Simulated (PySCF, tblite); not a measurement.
**C₅H₇BBrF: geometry, infrared bands and NMR shifts**

Aim: predict the infrared bands and NMR shifts of C₅H₇BBrF (`C/C(BBr)=C\C=C/F`).

Computed with tblite 0.8.0 and PySCF 2.14.0, with density-fitted response routines of our own, on a single molecule in the gas phase. Atoms are numbered from 0 throughout.

## Step 1: The starting structure

15 atoms, charge 0, multiplicity 1; geometry from: force field or distance geometry start.

Bonds of the start (Å): C0–C1 1.48, C1–B2 1.60, B2–Br3 2.00, C1–C4 1.33, C4–C5 1.46, C5–C6 1.32, C6–F7 1.37, C0–H8 1.12, C0–H9 1.12, C0–H10 1.11, B2–H11 1.19, C4–H12 1.08, C5–H13 1.09, C6–H14 1.10.

## Step 2: Geometry optimisation with GFN2-xTB

Job settings and geometry (Å):

```
{"job": {"kind": "relax", "xc": "GFN2-xTB", "basis": "xTB"}, "charge": 0, "multiplicity": 1}
C      1.075500     1.273400    -0.284900
C      0.816100    -0.126000     0.122200
B      2.106500    -0.994200     0.476000
Br     3.303900    -1.701200    -0.966100
C     -0.398500    -0.653800     0.225100
C     -1.575300     0.154400    -0.103300
C     -2.807900    -0.307400    -0.036900
F     -3.008900    -1.600100     0.355000
H      0.931800     1.966400     0.577600
H      0.396800     1.600400    -1.118700
H      2.125600     1.319000    -0.641900
H      2.623200    -0.784000     1.532000
H     -0.467700    -1.688400     0.541600
H     -1.469800     1.197300    -0.416900
H     -3.655700     0.352300    -0.282700
```

Command:

```console
$ OMP_NUM_THREADS=1 python probes_run.py task.json out
```

One launch serves the whole session: the jobs run in the order shown.

Log:

```text
step      E/eV     max force
  0    -660.73128    1.823
  1    -660.92953    1.478
  2    -661.10758    1.293
  3    -661.16855    0.679
  4    -661.21019    0.470
  5    -661.22658    0.553
  6    -661.24074    0.429
  7    -661.24779    0.264
  8    -661.25165    0.186
  9    -661.25439    0.139
 10    -661.25675    0.136
 11    -661.25882    0.165
 12    -661.26054    0.127
 13    -661.26207    0.109
 14    -661.26369    0.116
 15    -661.26563    0.138
 16    -661.26767    0.146
 17    -661.26941    0.116
 18    -661.27092    0.109
 19    -661.27253    0.100
 20    -661.27430    0.124
 21    -661.27591    0.121
 22    -661.27715    0.094
 23    -661.27827    0.093
 24    -661.27972    0.123
 25    -661.28166    0.129
 26    -661.28352    0.110
 27    -661.28475    0.083
 28    -661.28559    0.090
 29    -661.28646    0.091
 30    -661.28770    0.093
 31    -661.28941    0.096
 32    -661.29119    0.102
 33    -661.29261    0.086
 34    -661.29375    0.093
 35    -661.29503    0.100
 36    -661.29687    0.119
 37    -661.29954    0.152
 38    -661.30298    0.159
 39    -661.30707    0.189
 40    -661.31232    0.242
 41    -661.31821    0.335
 42    -661.31604    0.420
 43    -661.33442    0.326
 44    -661.34348    0.205
 45    -661.35528    0.432
 46    -661.36814    0.341
 47    -661.39138    0.313
 48    -661.40843    0.301
 49    -661.39578    1.111
 50    -661.42298    0.281
 51    -661.43054    0.186
 52    -661.43545    0.158
 53    -661.44054    0.146
 54    -661.44377    0.143
 55    -661.44916    0.161
 56    -661.45326    0.195
 57    -661.46054    0.218
 58    -661.46675    0.189
 59    -661.47203    0.136
 60    -661.47511    0.154
 61    -661.47721    0.160
 62    -661.47901    0.132
 63    -661.48086    0.150
 64    -661.48276    0.103
 65    -661.48497    0.107
 66    -661.48725    0.127
 67    -661.48981    0.112
 68    -661.49265    0.120
 69    -661.49519    0.132
 70    -661.49761    0.112
 71    -661.50001    0.111
 72    -661.50256    0.107
 73    -661.50563    0.153
 74    -661.50929    0.180
 75    -661.51352    0.170
 76    -661.51786    0.159
 77    -661.52140    0.185
 78    -661.51986    0.260
 79    -661.52552    0.199
 80    -661.52684    0.154
 81    -661.52928    0.092
 82    -661.53025    0.091
 83    -661.53099    0.057
 84    -661.53130    0.030
 85    -661.53145    0.031
 86    -661.53156    0.021
 87    -661.53164    0.019
 88    -661.53169    0.018
 89    -661.53175    0.018
 90    -661.53182    0.017
 91    -661.53188    0.015
 92    -661.53193    0.015
 93    -661.53196    0.015
 94    -661.53201    0.018
 95    -661.53209    0.023
 96    -661.53220    0.027
 97    -661.53233    0.028
 98    -661.53247    0.024
 99    -661.53258    0.024
100    -661.53268    0.024
101    -661.53274    0.021
102    -661.53279    0.018
103    -661.53283    0.015
104    -661.53287    0.014
105    -661.53292    0.013
106    -661.53296    0.015
107    -661.53300    0.014
108    -661.53304    0.015
109    -661.53308    0.017
110    -661.53313    0.016
111    -661.53318    0.015
112    -661.53322    0.014
113    -661.53325    0.012
114    -661.53329    0.014
115    -661.53333    0.015
116    -661.53336    0.016
117    -661.53338    0.016
118    -661.53341    0.015
119    -661.53345    0.018
120    -661.53352    0.018
121    -661.53358    0.016
122    -661.53361    0.011
123    -661.53363    0.009
```

Step by step: (not every step is listed)

| step | energy from step 0 (eV) | largest force (eV/Å) |
| --- | --- | --- |
| 0 | 0.0000 | 1.8228 |
| 1 | -0.1983 | 1.4784 |
| 2 | -0.3763 | 1.2934 |
| 3 | -0.4373 | 0.6793 |
| 4 | -0.4789 | 0.4698 |
| 5 | -0.4953 | 0.5531 |
| 6 | -0.5095 | 0.4293 |
| 7 | -0.5165 | 0.2644 |
| 8 | -0.5204 | 0.1860 |
| 19 | -0.5412 | 0.1001 |
| 30 | -0.5564 | 0.0931 |
| 41 | -0.5869 | 0.3351 |
| 52 | -0.7042 | 0.1577 |
| 63 | -0.7496 | 0.1501 |
| 74 | -0.7780 | 0.1798 |
| 85 | -0.8002 | 0.0311 |
| 96 | -0.8009 | 0.0275 |
| 107 | -0.8017 | 0.0144 |
| 118 | -0.8021 | 0.0152 |
| 119 | -0.8022 | 0.0178 |
| 120 | -0.8022 | 0.0180 |
| 121 | -0.8023 | 0.0156 |
| 122 | -0.8023 | 0.0114 |
| 123 | -0.8024 | 0.0092 |

Close pairs (by a distance rule), those that changed most:

| bond | before (Å) | after (Å) | change (Å) |
| --- | --- | --- | --- |
| B2–Br3 | 2.003 | 1.870 | -0.133 |
| C1–B2 | 1.595 | 1.541 | -0.054 |
| C0–H9 | 1.124 | 1.090 | -0.034 |
| C1–C4 | 1.328 | 1.358 | +0.030 |
| C4–C5 | 1.465 | 1.436 | -0.029 |
| C6–F7 | 1.366 | 1.338 | -0.027 |
| C0–C1 | 1.480 | 1.507 | +0.027 |
| C0–H8 | 1.116 | 1.090 | -0.026 |

The next job starts from the end point, and lists it.

## Step 3: Infrared spectrum with GFN2-xTB

Job settings and geometry (Å):

```
{"job": {"kind": "ir", "xc": "GFN2-xTB", "basis": "xTB"}, "charge": 0, "multiplicity": 1}
C      1.144506     1.273455    -0.536162
C      0.905980    -0.107806     0.017050
B      2.064471    -1.063861     0.359280
Br     3.852683    -0.575412     0.109668
C     -0.362221    -0.546142     0.227264
C     -1.565747     0.193922    -0.031296
C     -2.789202    -0.289997     0.190788
F     -2.999478    -1.518744     0.677558
H      0.726869     2.029817     0.127951
H      0.673498     1.383448    -1.512738
H      2.206581     1.475637    -0.649899
H      1.857503    -2.133983     0.791436
H     -0.509714    -1.541877     0.624188
H     -1.494572     1.195249    -0.425058
H     -3.715571     0.234282     0.008059
```

Log:

```text
mode    cm-1     km/mol
  1      39.1      1.39
  2      64.4      3.79
  3      96.7      2.07
  4      97.2      2.54
  5     169.9      2.71
  6     192.7      9.60
  7     260.0      2.36
  8     302.9      0.16
  9     393.7      1.98
 10     492.6      1.30
 11     520.8      4.80
 12     668.7      6.53
 13     682.8    109.02
 14     717.1     10.94
 15     778.0      3.99
 16     857.9      1.26
 17     864.8     48.33
 18     899.3      0.94
 19    1014.6    104.60
 20    1024.9      0.00
 21    1046.7    112.18
 22    1080.6     57.45
 23    1153.7     72.51
 24    1202.9     52.88
 25    1228.9    214.18
 26    1295.5     63.67
 27    1350.6     12.99
 28    1406.0     20.60
 29    1486.0      1.90
 30    1493.5      4.41
 31    1575.9    108.67
 32    1641.7    150.55
 33    2631.5     76.55
 34    3001.9     18.15
 35    3011.0     10.42
 36    3049.4     17.98
 37    3068.6     13.74
 38    3083.5      7.31
 39    3112.2     19.06
```

The strongest bands and the atoms that carry them (share of the mass-weighted mode):

| cm⁻¹ | km/mol | atoms |
| --- | --- | --- |
| 683 | 109.0 | H11 56 %, B2 33 % |
| 1015 | 104.6 | F7 25 %, C6 23 %, C5 12 %, H13 11 % |
| 1047 | 112.2 | H10 34 %, C0 20 % |
| 1154 | 72.5 | C4 26 %, H14 22 %, C5 16 % |
| 1229 | 214.2 | C1 32 %, H13 18 %, B2 11 % |
| 1576 | 108.7 | C4 50 %, C1 42 % |
| 1642 | 150.6 | C5 47 %, C6 47 % |
| 2632 | 76.5 | H11 92 % |

## Step 4: NMR shieldings: PBE0/pcSseg-1

The job, as its differences from that of step 3:

```diff
@@ -1,2 +1,2 @@
-{"job": {"kind": "ir", "xc": "GFN2-xTB", "basis": "xTB"}, "charge": 0, "multiplicity": 1}
+{"job": {"kind": "nmr", "xc": "PBE0", "basis": "pcSseg-1"}, "charge": 0, "multiplicity": 1}
 C      1.144506     1.273455    -0.536162
```

With the program's defaults for keys left out, this is: GIAO PBE0/pcSseg-1 NMR shielding, non-relativistic, gas phase.

Log:

```text
coarse grid: 61016 points
cycle   1  E = -2892.5440161993  dE = -1.780e-01  |g| = 8.570e-01  |ddm| = 3.697e+00
cycle   2  E = -2892.4677552651  dE =  7.626e-02  |g| = 8.606e-01  |ddm| = 1.106e+00
cycle   3  E = -2892.5892734447  dE = -1.215e-01  |g| = 3.090e-01  |ddm| = 9.152e-01
cycle   4  E = -2892.6132360574  dE = -2.396e-02  |g| = 8.667e-02  |ddm| = 3.394e-01
cycle   5  E = -2892.6149302011  dE = -1.694e-03  |g| = 2.673e-02  |ddm| = 1.030e-01
cycle   6  E = -2892.6150640859  dE = -1.339e-04  |g| = 6.277e-03  |ddm| = 2.619e-02
cycle   7  E = -2892.6150719185  dE = -7.833e-06  |g| = 2.299e-03  |ddm| = 6.539e-03
final grid: 129536 points
cycle   8  E = -2892.6151010682  dE =  2.106e-06  |g| = 3.741e-03  |ddm| = 5.942e-03
cycle   9  E = -2892.6150937898  dE =  7.278e-06  |g| = 6.572e-03  |ddm| = 9.017e-03
cycle  10  E = -2892.6151045096  dE = -1.072e-05  |g| = 3.198e-04  |ddm| = 5.852e-03
cycle  11  E = -2892.6151045364  dE = -2.678e-08  |g| = 3.413e-05  |ddm| = 3.239e-04
cycle  12  E = -2892.6151045366  dE = -1.792e-10  |g| = 2.114e-05  |ddm| = 4.980e-05
converged SCF energy = -2892.6151045366

GIAO shielding tensors (ppm)
atom      isotropic    diamagn.    paramagn.     s11        s22        s33       span
  0 C      171.419     248.621     -77.202    158.943    172.920    182.394     23.452
  1 C       36.092     257.022    -220.929    -59.256     -6.080    173.613    232.868
  2 B       33.664     191.228    -157.564     -4.954      6.091     99.856    104.810
  3 Br    2131.259    3124.433    -993.174   1459.040   2071.201   2863.536   1404.495
  4 C       31.436     254.259    -222.823    -78.007     15.867    156.449    234.455
  5 C       70.890     257.799    -186.910    -35.973     90.617    158.024    193.998
  6 C       20.919     245.156    -224.237    -66.103     50.508     78.351    144.454
  7 F      273.680     475.000    -201.319    150.594    239.311    431.136    280.541
  8 H       29.978      30.510      -0.532     25.420     28.730     35.782     10.362
  9 H       29.975      30.521      -0.546     25.410     28.751     35.764     10.354
 10 H       28.672      29.965      -1.292     22.261     28.700     35.056     12.795
 11 H       24.733      29.206      -4.473     21.869     22.899     29.431      7.561
 12 H       23.979      33.503      -9.525     20.900     21.204     29.832      8.932
 13 H       25.505      33.142      -7.638     23.117     23.329     30.068      6.950
 14 H       24.569      27.403      -2.834     21.529     25.219     26.959      5.430
```

Run time: 68 s. Hardware: 1 thread of Arm Neoverse N1, shared host; peak memory 0.99 GiB.

The references, computed at this level on geometries of the same kind, shield at (ppm): 1H TMS 31.72, 13C TMS 186.9, 19F CFCl3 170.9, 11B BF3·OEt2 100.1, 79Br HBr 2622. Their shielding less the atom's gives the shift. The references are single molecules in the gas phase, so shifts against H2O, NH3, PH3, H3PO4 or CFCl3 are not on the usual liquid scales and can be off by tens of ppm. Atoms listed in one row are averaged.

| atoms | environment | σ (ppm) | δ (ppm) | δ scaled to CDCl3 |
| --- | --- | --- | --- | --- |
| C6 | alkene CH | 20.9 | 166.0 | 160.1 |
| C4 | alkene CH | 31.4 | 155.5 | 149.8 |
| C1 | fully substituted alkene carbon | 36.1 | 150.8 | 145.3 |
| C5 | alkene CH | 70.9 | 116.0 | 111.3 |
| C0 | allylic methyl carbon | 171.4 | 15.5 | 13.2 |
| H12 | hydrogen on an alkene CH | 23.98 | 7.74 | 7.40 |
| H14 | hydrogen on an alkene CH | 24.57 | 7.15 | 6.84 |
| H11 | hydrogen on a boron bonded to C, Br | 24.73 | 6.98 | – |
| H13 | hydrogen on an alkene CH | 25.50 | 6.21 | 5.96 |
| H8, H9, H10 | hydrogen on an allylic methyl carbon | 29.54 | 2.18 | 2.16 |
| B2 | boron bonded to C, Br, H | 33.7 | 66.4 | – |
| Br3 | bromine bonded to B | 2131 | 491 | – |
| F7 | vinylic fluorine | 273.7 | -102.7 | – |

The scaled column applies a straight-line fit of computed shieldings to shifts measured in CDCl3, with any fitted terms for Cl, Br or S neighbours, and one for carbons that bear F (root-mean-square error 0.16 ppm for H, 1.9 ppm for C).

The run also stored atomic charges by several schemes (e):

| atoms | Mulliken | IAO | Hirshfeld | ESP fit |
| --- | --- | --- | --- | --- |
| C0 | -0.20 | -0.43 | -0.13 | -0.42 |
| C1 | -0.44 | -0.12 | -0.07 | 0.23 |
| B2 | 0.40 | -0.03 | 0.10 | -0.05 |
| Br3 | -0.24 | 0.00 | -0.03 | -0.07 |
| C4 | -0.06 | -0.09 | -0.02 | -0.16 |
| C5 | -0.25 | -0.21 | -0.07 | -0.30 |
| C6 | 0.31 | 0.17 | 0.07 | 0.12 |
| F7 | -0.26 | -0.26 | -0.07 | -0.13 |

Mayer bond orders: C0–C1 1.08, C1–B2 1.03, B2–Br3 1.10, C1–C4 1.73, C4–C5 1.12, C5–C6 1.77, C6–F7 0.98.

## Step 5: Outcome

| quantity | value |
| --- | --- |
| strongest single infrared mode (GFN2-xTB) | 1229 cm⁻¹, 214 km/mol |
| zero-point energy (GFN2-xTB) | 67.3 kcal/mol |
| 13C shifts against TMS (PBE0/pcSseg-1) | 166.0, 155.5, 150.8, 116.0, 15.5 ppm |
| 1H shifts against TMS (PBE0/pcSseg-1, means over atoms taken as alike) | 7.74, 7.15, 6.98, 6.21, 2.18 ppm |
| 11B shifts against BF3·OEt2 (PBE0/pcSseg-1) | 66.4 ppm |
| 79Br shifts against HBr (PBE0/pcSseg-1) | 491 ppm |
| 19F shifts against CFCl3 (PBE0/pcSseg-1) | -102.7 ppm |

Over 123 steps the energy fell by 0.802 eV; of the close pairs, B2–Br3 changed most, 2.003 to 1.870 Å. No mode is imaginary among the 39: a minimum at this level. The strongest single mode, at 1229 cm⁻¹, is spread over many atoms; the largest shares are those of C1, H13. GFN2-xTB is a fitted tight-binding method: band positions and strengths are rough. Its intensities can rank the bands wrongly. At PBE0/pcSseg-1: Shielding is most anisotropic at Br3 (span 1404 ppm, paramagnetic term -993 ppm). Spin-orbit coupling is left out, which matters for shieldings and couplings at and beside the heavy atoms.
